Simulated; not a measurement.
# ZrTlF6: further runs on a relaxed guess, part 2 of 4

The task, for ZrTlF6: measure the bulk modulus from energies at several volumes.

DFT PBE, scalar-relativistic, plane waves, PAW. The steps go on from the part before.

### 3 Volume × 1.03

input.yaml reads:

```yaml
crystal:
  lattice:
    - [0.0, 4.49022131, 4.49022131]
    - [4.49022131, 0.0, 4.49022131]
    - [4.49022131, 4.49022131, 0.0]
  atoms:
    - { symbol: Zr, position: [0.0, 0.0, 0.0] }
    - { symbol: Tl, position: [0.5, 0.5, 0.5] }
    - { symbol: F, position: [0.7722941765, 0.2277058235, 0.2277058235] }
    - { symbol: F, position: [0.2277058235, 0.7722941765, 0.7722941765] }
    - { symbol: F, position: [0.2277058235, 0.7722941765, 0.2277058235] }
    - { symbol: F, position: [0.7722941765, 0.2277058235, 0.7722941765] }
    - { symbol: F, position: [0.2277058235, 0.2277058235, 0.7722941765] }
    - { symbol: F, position: [0.7722941765, 0.7722941765, 0.2277058235] }
basis:
  ecutwfc: 420
kpoints:
  mp_grid: { grid: [8, 8, 8] }
hamiltonian:
  xc: pbe
scf:
  occupations: { method: gaussian, width: 0.1 }
output:
  forces: true
  stress: true
  eigenvalues: true
  write_density: true
  write_potential: true
  elf: true
  volumetric_format: npy
relax:
  adjacent_minimum: "off"
  f_tol: 0.01
  max_steps: 30
```

Run with:

```console
$ dft run input.yaml --threads 1 --pin off --max-ram 2048MiB --backend cpu --events-out ev --progress --plain --runs-dir out
```

Output:

```text
Warning: output.stress: scf.convergence.dr2_threshold = 1e-7 eV (the SCF's general default) is looser than the 8e-10 eV advised for a printed stress (1e-10 eV for each atom of the cell: 8). What an SCF threshold leaves in a stress goes as its square root, and in the free energy as the threshold itself, and one threshold admits the most on a small cell: of the crystals measured, under no hybrid functional and no lock of the moments, on runs that ended without the residual-converged pass, on stresses that held no estimate of that error, the worst erred by over 100 MPa in a component at 1e-7 eV an atom and by under 5 at 1e-10. Every solve of this run answers to scf.convergence.dr2_threshold, and the tensor of one is reported: a single SCF on the reported geometry and on this run's grids (its basis.xc_grid and basis.ecutrho_ratio typed), with scf.convergence.dr2_threshold at 8e-10 eV or tighter, prints it and tightens no other solve. Else set scf.convergence.dr2_threshold to 8e-10 eV or tighter. The threshold is an SCF's pass mark: one that does not reach it within its budget of iterations ends unconverged, or closes short of it on a stop that the run arms, and scf.convergence.dr2_threshold's page says what that costs each kind of run
Warning: RAYON_NUM_THREADS=1 ignored (pool sized by the plan → 1); use --threads N
Engine: dft, aarch64-unknown-linux-gnu
Pseudopotentials: kind: paw
Pseudopotential: Zr, paw, valence charge 12, recommended cutoff 420 eV (normal), Zr.paw
Pseudopotential: Tl, paw, valence charge 13, recommended cutoff 420 eV (normal), Tl.paw
Pseudopotential: F, paw, valence charge 7, recommended cutoff 420 eV (normal), F.paw
Functional definition: PBE
  parameter kappa = 0.804
  parameter beta = 0.06672455060314922
  exchange = pbe_x(kappa = kappa, mu = beta*pi^2/3)
  correlation = pbe_c(beta = beta)
Crystal: 8 atoms, lattice volume = 181.064 Å³
Basis set: ecut = 420 eV, 3527 PW (Γ), exchange–correlation on 90×90×90 points (8 copies of the dense FFT grid, shifted against one another)
Bands: 42, of which v1, the nominal top of the filled ones, is band 34 counted from 1 (33 counted from 0)
Symmetry: 48 space group operations
Space group: Fm-3m (ITA 225), of the structure as read, at distance tolerance 5.7e-5 Å
k-points: 29 of 512
Non-local potential: Zr, projectors of the file, l = 0: 3, l = 1: 2, l = 2: 2, l = 3: 2
Non-local potential: Tl, projectors of the file, l = 0: 2, l = 1: 2, l = 2: 2, l = 3: 1
Non-local potential: F, projectors of the file, l = 0: 2, l = 1: 2, l = 2: 1
PAW form: soft (Blöchl's): semilocal exchange-correlation on the pseudo side does not see the compensation charge
PAW one-centre angular grid: Zr, 590 points (default); XC on 64 Gauss nodes
PAW one-centre angular grid: Tl, 590 points (default); XC on 64 Gauss nodes
PAW one-centre angular grid: F, 110 points (default); XC on 64 Gauss nodes
Initial density: superposition of atomic densities (neutral atoms: chi_scale 0, normalization atom), corrected by the library's trained network
Initial wavefunctions: pseudopotential atomic-orbital guess
Functional: x = pbe(κ = 0.804, μ = 0.2195149727645171), c = pbe(β = 0.06672455060314922)
SCF iter   1: F=—  HF=-20485.052651 eV  |F-HF|=—  |Δ(HF+E_count)|=         —  Δρ=4.52e-3  dr2=2.82e-2  ethr=1.77e-3  ⟨swp⟩=5.4  Hψ=4674  notcnv=0
preconditioner: auto → LDOS  [metal: Δε(μ)=0.052 eV  Ē_g=15.788 eV  σ=0.100 eV  W_gap=0.28  n_scr=26 (ndim 8)  ℏωp=22.2 eV  f_vac=0.374  D(μ)=4.28/eV (n_scr^D=26)  β→1.0]
SCF iter   2: F=—  HF=-20485.050004 eV  |F-HF|=—  |Δ(HF+E_count)|=   2.65e-3  Δρ=2.60e-3  dr2=1.14e-2  ethr=4.20e-5  ⟨swp⟩=2.0  Hψ=2520  notcnv=0  defer=57
SCF iter   3: F=—  HF=-20485.048280 eV  |F-HF|=—  |Δ(HF+E_count)|=   1.72e-3  Δρ=1.78e-3  dr2=5.99e-3  ethr=1.70e-5  ⟨swp⟩=2.0  Hψ=1981  notcnv=0  defer=57
SCF iter   4: F=—  HF=-20485.047382 eV  |F-HF|=—  |Δ(HF+E_count)|=   8.98e-4  Δρ=8.76e-4  dr2=2.42e-3  ethr=8.94e-6  ⟨swp⟩=2.2  Hψ=1690  notcnv=0  defer=57
SCF iter   5: F=—  HF=-20485.046724 eV  |F-HF|=—  |Δ(HF+E_count)|=   6.58e-4  Δρ=3.54e-4  dr2=2.10e-4  ethr=3.61e-6  ⟨swp⟩=2.0  Hψ=1744  notcnv=0  defer=56
SCF iter   6: F=—  HF=-20485.046672 eV  |F-HF|=—  |Δ(HF+E_count)|=   5.22e-5  Δρ=4.42e-5  dr2=3.63e-6  ethr=3.13e-7  ⟨swp⟩=2.3  Hψ=1929  notcnv=0  defer=43
SCF iter   7: F=-20485.046672 eV  HF=-20485.046672 eV  |F-HF|=6.23e-8  |Δ(HF+E_count)|=   1.36e-7  Δρ=5.75e-6  dr2=2.84e-8  ethr=3.73e-9  ⟨swp⟩=13.7  Hψ=9046  notcnv=0
SCF 1 converged in 7 iterations: F = -20485.046672 eV  dr2 = 2.84e-8
relax step   1: F+E_penalty+E_count = -20485.04667178 eV  Δ(F+E_penalty+E_count) = +0.000e0 eV  max|allowed force component| = 2.694e-1 eV/Å  Δτ_max = 0.0000 Å  (7 SCF iters, dr2 threshold 2.50e-6 eV, accepted)
Initial density: handed on by an earlier stage of this run
Initial wavefunctions: those handed on with the density
iter 1 solved again at ethr=3.30e-6 eV; its pass at ethr=3.10e-3 eV (dr2=2.21e-3 eV) is discarded
SCF iter   1: F=—  HF=-20485.057160 eV  |F-HF|=—  |Δ(HF+E_count)|=         —  Δρ=1.80e-3  dr2=2.23e-3  ethr=3.30e-6  ⟨swp⟩=1.7  Hψ=3377  notcnv=0  defer=69
preconditioner: auto → LDOS  [metal: Δε(μ)=0.051 eV  Ē_g=15.810 eV  σ=0.100 eV  W_gap=0.28  n_scr=26 (ndim 8)  ℏωp=22.2 eV  f_vac=0.375  D(μ)=4.17/eV (n_scr^D=26)  β→1.0]
SCF iter   2: F=—  HF=-20485.056853 eV  |F-HF|=—  |Δ(HF+E_count)|=   3.07e-4  Δρ=3.30e-4  dr2=2.14e-4  ethr=3.30e-6  ⟨swp⟩=2.0  Hψ=2026  notcnv=0  defer=69
SCF iter   3: F=—  HF=-20485.056822 eV  |F-HF|=—  |Δ(HF+E_count)|=   3.16e-5  Δρ=1.81e-4  dr2=7.90e-5  ethr=3.19e-7  ⟨swp⟩=2.0  Hψ=2015  notcnv=0  defer=69
SCF iter   4: F=—  HF=-20485.056812 eV  |F-HF|=—  |Δ(HF+E_count)|=   9.23e-6  Δρ=1.54e-4  dr2=5.13e-5  ethr=1.18e-7  ⟨swp⟩=2.4  Hψ=1758  notcnv=0  defer=69
SCF iter   5: F=—  HF=-20485.056802 eV  |F-HF|=—  |Δ(HF+E_count)|=   1.06e-5  Δρ=7.53e-5  dr2=1.32e-5  ethr=7.66e-8  ⟨swp⟩=2.5  Hψ=1890  notcnv=0  defer=69
SCF iter   6: F=-20485.056797 eV  HF=-20485.056797 eV  |F-HF|=3.33e-7  |Δ(HF+E_count)|=   4.52e-6  Δρ=2.48e-5  dr2=7.68e-7  ethr=6.77e-9  ⟨swp⟩=14.4  Hψ=10590  notcnv=0
SCF 2 converged in 6 iterations: F = -20485.056797 eV  dr2 = 7.68e-7
  Residual-converged pass: ⟨swp⟩=1.0  Hψ=1334  notcnv=0  max |occ|·‖R‖ = 7.0e-9 eV (tolerance 1.0e-8 eV)  dr2=7.68e-7  dr2_onsite=1.27e-7  max |Δocc| = 2.6e-9
relax step   2: F+E_penalty+E_count = -20485.05679683 eV  Δ(F+E_penalty+E_count) = -1.013e-2 eV  max|allowed force component| = 1.749e-2 eV/Å  Δτ_max = 0.0133 Å  (6 SCF iters, dr2 threshold 4.54e-6 eV, accepted)
SCF iter   1: F=—  HF=-20485.056805 eV  |F-HF|=—  |Δ(HF+E_count)|=         —  Δρ=1.10e-4  dr2=9.01e-6  ethr=1.19e-7  ⟨swp⟩=2.2  Hψ=2487  notcnv=0
preconditioner: auto → LDOS  [metal: Δε(μ)=0.051 eV  Ē_g=15.820 eV  σ=0.100 eV  W_gap=0.28  n_scr=26 (ndim 8)  ℏωp=22.2 eV  f_vac=0.375  D(μ)=4.17/eV (n_scr^D=26)  β→1.0]
SCF iter   2: F=—  HF=-20485.056839 eV  |F-HF|=—  |Δ(HF+E_count)|=   3.39e-5  Δρ=2.46e-5  dr2=5.84e-7  ethr=1.34e-8  ⟨swp⟩=2.0  Hψ=2217  notcnv=0
SCF iter   3: F=—  HF=-20485.056839 eV  |F-HF|=—  |Δ(HF+E_count)|=   8.01e-9  Δρ=1.02e-5  dr2=1.19e-7  ethr=1.49e-10  ⟨swp⟩=11.1  Hψ=8725  notcnv=0
SCF iter   4: F=-20485.056839 eV  HF=-20485.056839 eV  |F-HF|=6.70e-9  |Δ(HF+E_count)|=   2.28e-8  Δρ=1.95e-6  dr2=8.72e-9  ethr=1.49e-10  ⟨swp⟩=7.0  Hψ=6920  notcnv=0
SCF 3 converged in 4 iterations: F = -20485.056839 eV  dr2 = 8.72e-9
relax step   3: F+E_penalty+E_count = -20485.05683880 eV  Δ(F+E_penalty+E_count) = -4.197e-5 eV  max|allowed force component| = 1.961e-5 eV/Å  Δτ_max = 0.0008 Å  (4 SCF iters, accepted)
WARN: The input density's exchange-correlation potential varies sharply where the density is thin. Do not read a vacuum level from v_tot or v_xc, or from such a field of the output density. On a cell that repeats whose density bears no net charge and no dipole along the vacuum's axis use v_es (v_loc + v_h of the components); under efield.dipole_correction with no amplitude use v_es + v_field, which holds any external_charges[].barrier, or the levels of the report's work_function block, which leave it out; under a non-zero efield.amplitude the vacuum is tilted and has no level; on a cell that repeats and bears such a dipole with no correction it is tilted too, and efield.dipole_correction with no amplitude gives each side of its ramp a level where efield: is served; in a cell that repeats whose density bears a net charge (total_charge, or a fill off its count) it is curved and has none; of a slab under crystal.periodic whose density bears no net charge use v_es, which has a level on each side, short of where the two are joined; of another it falls or rises all the way out and has none; of a slab beside external_charges read slab_vacuum_level instead, which it has where they leave it neutral. The grid or the basis barely resolves most such structure, and the values can differ between equally converged runs; as a rule a tighter scf.convergence.dr2_threshold does not remove it. Where the density itself ripples (under the LDA too) a higher basis.ecutwfc lessens it. The files hold the spikes' plane waves up to the density's cutoff. Files: v_tot and the like, and their columns of v_z.tsv (output.write_potential); v_xc and the like, and their columns of v_comp_z.tsv (output.write_potential_components); where files of the output density stand in their place, no point of their own thin density is over the threshold below, and this is of outcome.potential() and, of a run that writes arrays (npy), the arrays of these names. Measured: with its Gaussian average of σ = 0.25 Å subtracted twice, the exchange-correlation potential is over 0.1 eV at 1040 of the grid points where the equally averaged density (valence and model cores) is under 1e-3 e/Å³, and 2.17 eV at the most among them, at an averaged density of 4.2e-4 e/Å³. See output.write_potential in the manual, Limitations
SCF converged after 4 iterations
Free energy (F): -20485.056839 eV
Harris-Foulkes:  -20485.056839 eV  (|F-HF|=6.70e-9)
Internal energy: -20485.035969 eV  (E = F + TS)
E sigma→0 (E₀):  -20485.046404 eV
Entropy (-TS):   -0.020870 eV (-2.609 meV/atom)
Fermi energy:    0.616766 eV
--- Per-component energies (eV) ---
  E_band       = -695.656471
  E_kinetic    = 1901.327972
  E_local      = -7578.222883  (includes V_loc(G=0)·N_el)
  E_nonlocal   = 833.980246
  E_hartree    = 2920.768402
  E_xc         = -866.384328
  E_vxc        = -940.143006  (∫ρ·V_xc dr)
  E_paw        = -14324.035941  (= ΣΔE_a)
  E_vpaw       = -754.151325  (= ΣTr[D̂ρ^β])
  E_aug_tail   = 0.012493  (compensation charges beyond the density's cutoff)
  E_ewald      = -3372.481930
  E_smearing   = -0.020870  (= −TS)
  E_closure    = -0.000000  (closes the sum)
  Σ components = -20485.056839   (vs F -20485.056839, Δ=0.00e0)
--- Forces (eV/Å), atoms counted from 1 ---
  atom   1  Zr    -0.00000000     0.00000000    -0.00000000
  atom   2  Tl     0.00000000     0.00000000     0.00000000
  atom   3  F      0.00001961    -0.00000000     0.00000000
  atom   4  F     -0.00001961     0.00000000    -0.00000000
  atom   5  F      0.00000000     0.00001961     0.00000000
  atom   6  F     -0.00000000    -0.00001961     0.00000000
  atom   7  F      0.00000000     0.00000000     0.00001961
  atom   8  F     -0.00000000     0.00000000    -0.00001961
  max |Σ_I F_I| component: 9.37e-19 eV/Å
--- Stress (GPa, compression-positive) ---
       -1.282873       0.000000      -0.000000
       -0.000000      -1.282873       0.000000
       -0.000000       0.000000      -1.282873
  P = ⅓ Tr σ = -1.2829 GPa (-12.829 kbar)
--- Band table (eV; the first three rows and the last of 29) ---
  k-point 0: bands = ["-47.8043", "-26.2839", "-26.2839", "-26.2839", "-21.3582", "-21.2945", "-21.2945", "-20.5158", "-20.5158", "-20.5158", "-9.0123", "-9.0123", "-8.8813", "-8.8813", "-8.8813", "-5.3501", "-3.8470", "-3.8470", "-3.3338", "-3.3338", "-3.3338", "-3.1872", "-3.1872", "-3.1872", "-2.2565", "-2.2565", "-2.2565", "-2.1537", "-2.1537", "-2.1537", "-1.7301", "-1.7301", "-1.7301", "0.3549", "5.3114", "5.3114", "5.3114", "6.9676", "8.0308", "8.0308", "8.0308", "8.9388"]
  k-point 1: bands = ["-47.8043", "-26.2842", "-26.2839", "-26.2839", "-21.3511", "-21.2945", "-21.2945", "-20.5235", "-20.5160", "-20.5160", "-9.0035", "-9.0035", "-8.8810", "-8.8809", "-8.8809", "-5.2926", "-4.0003", "-4.0003", "-3.3704", "-3.3250", "-3.3250", "-3.2322", "-3.0249", "-3.0249", "-2.3095", "-2.2486", "-2.2486", "-2.1627", "-2.1627", "-2.1444", "-1.7471", "-1.7471", "-1.7406", "0.4550", "5.3016", "5.3137", "5.3137", "6.8561", "7.8160", "7.8160", "8.1912", "9.1605"]
  k-point 2: bands = ["-47.8043", "-26.2849", "-26.2839", "-26.2839", "-21.3336", "-21.2944", "-21.2944", "-20.5427", "-20.5165", "-20.5165", "-8.9819", "-8.9819", "-8.8803", "-8.8800", "-8.8800", "-5.1296", "-4.2475", "-4.2475", "-3.5625", "-3.2965", "-3.2965", "-3.2722", "-2.7613", "-2.7613", "-2.4075", "-2.2454", "-2.2454", "-2.1641", "-2.1641", "-2.1195", "-1.7922", "-1.7922", "-1.7678", "0.6805", "5.2710", "5.3184", "5.3184", "6.6746", "7.4758", "7.4758", "8.4006", "9.5151"]
  k-point 28: bands = ["-47.8043", "-26.2845", "-26.2843", "-26.2843", "-21.3265", "-21.3058", "-21.2936", "-20.5345", "-20.5175", "-20.5175", "-9.0027", "-8.9722", "-8.8792", "-8.8792", "-8.8769", "-5.4431", "-4.3969", "-3.4455", "-3.3048", "-3.3048", "-3.1313", "-3.0288", "-3.0288", "-2.8301", "-2.4329", "-2.4329", "-2.3442", "-2.2555", "-2.1925", "-2.1925", "-1.8956", "-1.8211", "-1.8211", "0.4438", "5.3263", "5.3263", "5.3797", "6.9938", "7.2375", "7.2375", "9.1597", "9.2032"]
--- Relaxed structure (3 steps of the walk, 3 accepted, 0 SCFs on fresh bases) ---
  F+E_penalty+E_count = -20485.05683880 eV   max|allowed force component| = 1.961e-5 eV/Å
  atoms:
    - { symbol: Zr, position: [3.6822423637742555e-19, -1.20729257828664e-19, -1.720391924058465e-19] }
    - { symbol: Tl, position: [0.49999999999999994, 0.49999999999999994, 0.49999999999999994] }
    - { symbol: F, position: [0.7736849509234678, 0.2263150490765321, 0.22631504907653205] }
    - { symbol: F, position: [0.2263150490765321, 0.7736849509234678, 0.7736849509234678] }
    - { symbol: F, position: [0.2263150490765321, 0.7736849509234678, 0.22631504907653205] }
    - { symbol: F, position: [0.7736849509234678, 0.2263150490765321, 0.7736849509234678] }
    - { symbol: F, position: [0.2263150490765321, 0.2263150490765321, 0.7736849509234678] }
    - { symbol: F, position: [0.7736849509234678, 0.7736849509234678, 0.2263150490765321] }
```

Wall time 70 s (1 thread of Arm Neoverse N1, shared host); peak memory 0.55 GiB.

Step by step:

```
step  energy from step 1 (eV/cell)  largest force component (eV/Å)
   1                        0.0000                          0.2694
   2                       -0.0101                          0.0175
   3                       -0.0102                          0.0000
```

Step 1 is the start.

Axes a, b and c in the maps are those of this run's conventional cell (a, b, c = 8.980, 8.980, 8.980 Å).

Density in a lattice plane of the grid's cell (edges 8.98 and 8.98 Å, at 0.000 of the third edge), which holds Zr and Tl and F.

Ten even steps from '0' (0.00 e/Å³) to '9' (11.72 e/Å³):
```
320013300002420000331002
000000000000000000000000
100000000000000000000000
840000000000100000000004
940000000004940000000004
100000000004840000000000
000000000000100000000000
000000000000000000000000
420000331002320013300002
741002992013231029920014
420000331002320013300002
000000000000000000000000
000000000000100000000000
100000000004840000000000
940000000004940000000004
840000000000100000000004
100000000000000000000000
000000000000000000000000
320013300002420000331002
231029920014741002992013
```
Columns run along the first of these edges and rows up along the second, over one cell in 24 and 20 even steps from the bottom left corner. Atoms in the plane (fractional): Zr at (0.00, 0.00), Zr at (0.50, 0.50), Tl at (0.00, 0.50), Tl at (0.50, 0.00), F at (0.23, 0.00), F at (0.73, 0.50), F at (0.27, 0.50), F at (0.77, 0.00), F at (0.00, 0.23), F at (0.50, 0.73), F at (0.00, 0.77), F at (0.50, 0.27).

ELF in the same plane.

Ten even steps from '0' (0.00) to '9' (0.81):
```
896299982242124228999269
531047740134443104774013
874001200001110000210047
799400000158985100000499
799400000499799400000499
985100000499799400000158
110000210047874001200001
443104774013531047740134
124228999269896299982242
004239769387078396793240
124228999269896299982242
443104774013531047740134
110000210047874001200001
985100000499799400000158
799400000499799400000499
799400000158985100000499
874001200001110000210047
531047740134443104774013
896299982242124228999269
078396793240004239769387
```
Columns run along the first of these edges and rows up along the second, over one cell in 24 and 20 even steps from the bottom left corner. Atoms in the plane (fractional): Zr at (0.00, 0.00), Zr at (0.50, 0.50), Tl at (0.00, 0.50), Tl at (0.50, 0.00), F at (0.23, 0.00), F at (0.73, 0.50), F at (0.27, 0.50), F at (0.77, 0.00), F at (0.00, 0.23), F at (0.50, 0.73), F at (0.00, 0.77), F at (0.50, 0.27).

Both are smooth fields of the valence electrons: close to the nuclei they are not physical.

Outside the cores ELF peaks at 0.82 in the shell around F, 0.6 Å from F; 0.82 beside F, off the lines to its neighbours, 0.6 Å from F.

(Part 2 of 4 ends here.)
